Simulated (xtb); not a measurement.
**One shape, several levels: [C2H3BCl2]+ (SMILES [CH2][CH+]B(Cl)Cl)**

Wanted: a comparison of 3 runs (GFN-FF, GFN2-xTB, GFN1-xTB) of [C2H3BCl2]+. 

Program for the calculation: xtb 6.7.1.

1 further run of the same task is left out (set aside as unsound or not needed).

## (1) The molecule

[C2H3BCl2]+ has 8 atoms, charge +1, and is taken as a doublet. As SMILES, `[CH2][CH+]B(Cl)Cl`. The coordinates come from a GFN2-xTB relaxation. This is one conformer, not always the lowest.

Bond lengths: C1–C2 1.308 Å, C2–B3 1.630 Å, B3–Cl4 1.691 Å, B3–Cl5 1.674 Å, C1–H6 1.088 Å, C1–H7 1.081 Å, C2–H8 1.087 Å. Angles: C1–C2–B3 126.2°, C2–B3–Cl4 111.9°, C2–B3–Cl5 118.9°, Cl4–B3–Cl5 129.2°, C1–C2–H8 122.9°, B3–C2–H8 110.9°, C2–C1–H6 120.7°, C2–C1–H7 125.8°, H6–C1–H7 113.4°.

## (2) Energy and forces at GFN-FF (run 1)

The input, mol.xyz:

```xyz
8

C      0.03291    -0.81415     1.03120
C      0.06830     0.33340     0.40536
B     -0.05963     0.55677    -1.20435
Cl    -1.51367    -0.05523    -1.81213
Cl     1.17413     1.34916    -2.01146
H      0.26212    -0.87599     2.09337
H     -0.17538    -1.77473     0.58017
H      0.21122     1.28077     0.91784
```

Launch:

```
xtb mol.xyz --grad -c 1 --uhf 1 --gff | tee mol.out
```

The program printed:

```text
* xtb version 6.7.1
[...]
         ::                     SUMMARY                     ::
         :::::::::::::::::::::::::::::::::::::::::::::::::::::
         :: total energy               0.393699524686 Eh    ::
         :: gradient norm              0.108342246651 Eh/a0 ::
         ::.................................................::
         :: bond energy               -1.045903546982 Eh    ::
         :: angle energy               0.007179871248 Eh    ::
         :: torsion energy             0.000608253862 Eh    ::
         :: repulsion energy           0.050973929476 Eh    ::
         :: electrostat energy         1.384823810974 Eh    ::
         :: dispersion energy         -0.003940905185 Eh    ::
         :: HB energy                 -0.000000055730 Eh    ::
         :: XB energy                  0.000000000000 Eh    ::
         :: bonded atm energy         -0.000041832976 Eh    ::
         :: external energy            0.000000000000 Eh    ::
         :: add. restraining           0.000000000000 Eh    ::
         :: total charge               1.000000000000 e     ::
[...]
molecular dipole:
                 x           y           z       tot (Debye)
 q only:       -0.020       0.228      -0.734       1.953
           -------------------------------------------------
          | TOTAL ENERGY                0.393699524686 Eh   |
          | GRADIENT NORM               0.108342246651 Eh/α |
           -------------------------------------------------
########################################################################
[WARNING] Runtime exception occurred
-1- gfnff_setup: Could not read topology file.
########################################################################
[...]
```

Standard error:

```text
normal termination of xtb
```

Wall time 0.026 s (1 thread of Intel Xeon Platinum 8559C (Emerald Rapids), shared host).

## (3) Energy and gradient at GFN2-xTB (run 2)

The input, coord:

```
$coord
      0.062190886761     -1.538520524364      1.948685579714  c
      0.129068294312      0.630034689950      0.766019381878  c
     -0.112684368811      1.052142814408     -2.275891658193  b
     -2.860421743062     -0.104369573863     -3.424429402218  cl
      2.218784134707      2.549542898300     -3.801108510640  cl
      0.495335011787     -1.655381187911      3.955895977508  h
     -0.331420167737     -3.353753645157      1.096362405724  h
      0.399147952043      2.420304528637      1.734466226227  h
$end
```

Launch:

```
xtb coord --gfn 2 --json --chrg 1 -u 1 --grad > run.log
```

The program printed, cut to the lines that bear on the results:

```text
* xtb version 6.7.1
[...]
          :  # basis functions                  35          :
[...]
          :  # electrons                        27          :
[...]
          :  Hamiltonian                  GFN2-xTB          :
[...]
          :  net charge                          1          :
          :  unpaired electrons                  1          :
[...]
   *** convergence criteria satisfied after 16 iterations ***
[...]
         ::                     SUMMARY                     ::
         :::::::::::::::::::::::::::::::::::::::::::::::::::::
         :: total energy             -15.647765614760 Eh    ::
         :: gradient norm              0.000244765002 Eh/a0 ::
         :: HOMO-LUMO gap              3.625389826206 eV    ::
         ::.................................................::
         :: SCC energy               -15.783820693855 Eh    ::
         :: -> isotropic ES            0.128675320907 Eh    ::
         :: -> anisotropic ES         -0.014265977699 Eh    ::
         :: -> anisotropic XC          0.004985320699 Eh    ::
         :: -> dispersion             -0.004726219991 Eh    ::
         :: repulsion energy           0.136055079095 Eh    ::
         :: add. restraining           0.000000000000 Eh    ::
         :: total charge               1.000000000646 e     ::
         :::::::::::::::::::::::::::::::::::::::::::::::::::::
[...]
        14        1.0000           -0.6110869             -16.6285 (HOMO)
        15                         -0.4778562             -13.0031 (LUMO)
[...]
molecular dipole:
                 x           y           z       tot (Debye)
 q only:       -0.022       0.273      -0.513
   full:       -0.073       0.381      -0.986       2.693
molecular quadrupole (traceless):
[...]
          | TOTAL ENERGY              -15.647765614760 Eh   |
          | GRADIENT NORM               0.000244765002 Eh/α |
          | HOMO-LUMO GAP               3.625389826206 eV   |
           -------------------------------------------------
[...]
```

Standard error:

```text
normal termination of xtb
```

Run time: 0.05 s. Hardware: 1 thread of Intel Xeon Platinum 8559C (Emerald Rapids), shared host.

## (4) Energy and gradient at GFN1-xTB (run 3)

The input, struc.tmol:

```
$coord
      0.062190886761     -1.538520524364      1.948685579714  c
      0.129068294312      0.630034689950      0.766019381878  c
     -0.112684368811      1.052142814408     -2.275891658193  b
     -2.860421743062     -0.104369573863     -3.424429402218  cl
      2.218784134707      2.549542898300     -3.801108510640  cl
      0.495335011787     -1.655381187911      3.955895977508  h
     -0.331420167737     -3.353753645157      1.096362405724  h
      0.399147952043      2.420304528637      1.734466226227  h
$end
```

Launch:

```
xtb struc.tmol --grad --chrg 1 --uhf 1 --gfn1 --json > out.txt 2> xtb.err
```

The program printed:

```text
* xtb version 6.7.1
[...]
[WARNING] Please study the warnings concerning your input carefully
-1- prog_main_parseArguments: The use of '--gfn1' is discouraged, please use '--gfn 1' next time
########################################################################
[...]
          :  # basis functions                  38          :
[...]
          :  # electrons                        27          :
[...]
          :  Hamiltonian                  GFN1-xTB          :
[...]
          :  net charge                          1          :
          :  unpaired electrons                  1          :
[...]
   *** convergence criteria satisfied after 11 iterations ***
[...]
         ::                     SUMMARY                     ::
         :::::::::::::::::::::::::::::::::::::::::::::::::::::
         :: total energy             -15.251798002920 Eh    ::
         :: gradient norm              0.029972429526 Eh/a0 ::
         :: HOMO-LUMO gap              4.158356909487 eV    ::
         ::.................................................::
         :: SCC energy               -15.407910967063 Eh    ::
         :: -> electrostatic           0.114432353323 Eh    ::
         :: repulsion energy           0.159311603935 Eh    ::
         :: dispersion energy         -0.003198639792 Eh    ::
         :: halogen bond corr.         0.000000000000 Eh    ::
         :: add. restraining           0.000000000000 Eh    ::
         :: total charge               1.000000000216 e     ::
         :::::::::::::::::::::::::::::::::::::::::::::::::::::
[...]
        14        1.0000           -0.6371048             -17.3365 (HOMO)
        15                         -0.4842880             -13.1781 (LUMO)
[...]
     #   Z sym  total        # sym  WBO       # sym  WBO       # sym  WBO
 ---------------------------------------------------------------------------
     1   6 c    3.975 --     2 c    2.000     7 h    0.948     6 h    0.898
     2   6 c    3.897 --     1 c    2.000     8 h    0.922     3 b    0.776
                             4 cl   0.102
     3   5 b    3.384 --     5 cl   1.314     4 cl   1.242     2 c    0.776
     4  17 cl   1.615 --     3 b    1.242     5 cl   0.176     2 c    0.102
     5  17 cl   1.654 --     3 b    1.314     4 cl   0.176
     6   1 h    0.983 --     1 c    0.898
     7   1 h    0.994 --     1 c    0.948
     8   1 h    0.989 --     2 c    0.922
 ---------------------------------------------------------------------------
[...]
          | TOTAL ENERGY              -15.251798002920 Eh   |
          | GRADIENT NORM               0.029972429526 Eh/α |
          | HOMO-LUMO GAP               4.158356909487 eV   |
           -------------------------------------------------
[...]
```

Standard error:

```text
normal termination of xtb
```

Wall time 0.034 s (1 thread of Intel Xeon Platinum 8559C (Emerald Rapids), shared host).

## (5) The series

```
run     level  energy (Eh)  dispersion energy (kJ/mol)  largest force (eV/Å)  wall time
  1    GFN-FF     0.393700                      -10.35                 3.908    0.026 s
  2  GFN2-xTB   -15.647766                      -12.41                 0.006     0.05 s
  3  GFN1-xTB   -15.251798                       -8.40                 0.932    0.034 s
```

## (6) Results

| quantity | value |
| --- | --- |
| run 3: total energy | -15.25180 Eh |
| run 3: HOMO energy (partly filled) | -17.34 eV |
| run 3: LUMO energy | -13.18 eV |
| run 3: dispersion energy | -8.40 kJ/mol |
| run 3: largest force on an atom | 0.932 eV/Å |

**Reading.** Force-field and semi-empirical energies have zeros of their own, so their totals don't compare. All runs together took 0.11 s, the longest 0.05 s.
